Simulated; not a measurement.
A first try at an active-space calculation of AlAsH4Si, SMILES [AlH]1[SiH2][AsH]1, using the Python package of the program (0.2.0).

`alash4si.py`:
```python
"""Static correlation in AlAsH4Si: natural occupations of an active space."""

import dft

GEOMETRY = """
Al   -1.18690   -0.52860   -0.58950
Si    0.34950    0.87460    0.52430
As    0.60130   -1.37640    0.75130
H    -2.41930   -0.66710   -1.56930
H     1.34440    1.52420   -0.36200
H    -0.19130    1.58280    1.70320
H     1.56350   -1.47750   -0.50370
"""


def main() -> None:
    mol = dft.Crystal.molecule()
    for line in GEOMETRY.strip().splitlines():
        symbol, *xyz = line.split()
        mol = mol.atom(symbol, [float(v) for v in xyz])

    job = mol.calculation().basis(gaussian="def2-SVP").correlation(active_electrons=4, active_orbitals=4)
    for method in [None, "sc_nevpt2"]:
        data = (job if method is None else job.correlation(method)).report
        space = data["configurations"]
        state = space["states"][0]
        print(method or "casscf", f"total {data['free_energy_ev'] / 27.211386246:.6f} Ha, active-space state {state['energy']['hartree']:.6f} Ha, mean field {data['reference_energy_ev'] / 27.211386246:.6f} Ha")
        print("  determinants", state["n_determinants"], " natural occupations", [round(n, 3) for n in space["natural_occupations"]])


if __name__ == "__main__":
    main()
```

Output of `python alash4si.py`:
```text
Traceback (most recent call last):
  File "alash4si.py", line 32, in <module>
    main()
    ~~~~^^
  File "alash4si.py", line 24, in main
    data = (job if method is None else job.correlation(method)).report
           ^^^^^^^^^^^^^^^^^^^^^^^^^^^^^^^^^^^^^^^^^^^^^^^^^^^^^^^^^^^
AttributeError: 'Calculation' object has no attribute 'report'
```

Why does it end like this?

The fault: the calculation is never run. The change:

`alash4si.py`
```python
"""Static correlation in AlAsH4Si: natural occupations of an active space."""

import dft

GEOMETRY = """
Al   -1.18690   -0.52860   -0.58950
Si    0.34950    0.87460    0.52430
As    0.60130   -1.37640    0.75130
H    -2.41930   -0.66710   -1.56930
H     1.34440    1.52420   -0.36200
H    -0.19130    1.58280    1.70320
H     1.56350   -1.47750   -0.50370
"""


def main() -> None:
    mol = dft.Crystal.molecule()
    for line in GEOMETRY.strip().splitlines():
        symbol, *xyz = line.split()
        mol = mol.atom(symbol, [float(v) for v in xyz])

    job = mol.calculation().basis(gaussian="def2-SVP").correlation(active_electrons=4, active_orbitals=4)
    for method in [None, "sc_nevpt2"]:
        data = (job if method is None else job.correlation(method)).run(threads=1).report
        space = data["configurations"]
        state = space["states"][0]
        print(method or "casscf", f"total {data['free_energy_ev'] / 27.211386246:.6f} Ha, active-space state {state['energy']['hartree']:.6f} Ha, mean field {data['reference_energy_ev'] / 27.211386246:.6f} Ha")
        print("  determinants", state["n_determinants"], " natural occupations", [round(n, 3) for n in space["natural_occupations"]])


if __name__ == "__main__":
    main()
```

With that change:

```console
$ python alash4si.py
casscf total -2766.919058 Ha, active-space state -2766.919058 Ha, mean field -2766.888412 Ha
  determinants 36  natural occupations [1.98, 1.967, 0.033, 0.02]
RunWarning: the results are in doubt because another end's mean lies 0.100 eV lower, and its corrected mean 0.073 eV higher
sc_nevpt2 total -2767.281250 Ha, active-space state -2766.916178 Ha, mean field -2766.888412 Ha
  determinants 36  natural occupations [1.969, 1.967, 0.039, 0.024]
```
(Warnings from the package without file and line.)

What to keep in mind:
- Total energies depend on the basis set; only differences at equal settings carry meaning.
- The geometry is a force-field or estimated start, not a minimum of this method, and the basis set is short of its limit. The active space starts as a window about the frontier orbitals and is then optimised, not chosen by chemistry.
- A lower CASSCF solution was found and passed over, so the printed active-space state isn't the lowest.
- Wall time of the script: 27 s on 1 thread of Arm Neoverse V2 (shared host), peak memory 0.3 GiB.

(Lines on the test bed's own set-up are left out of the output.)
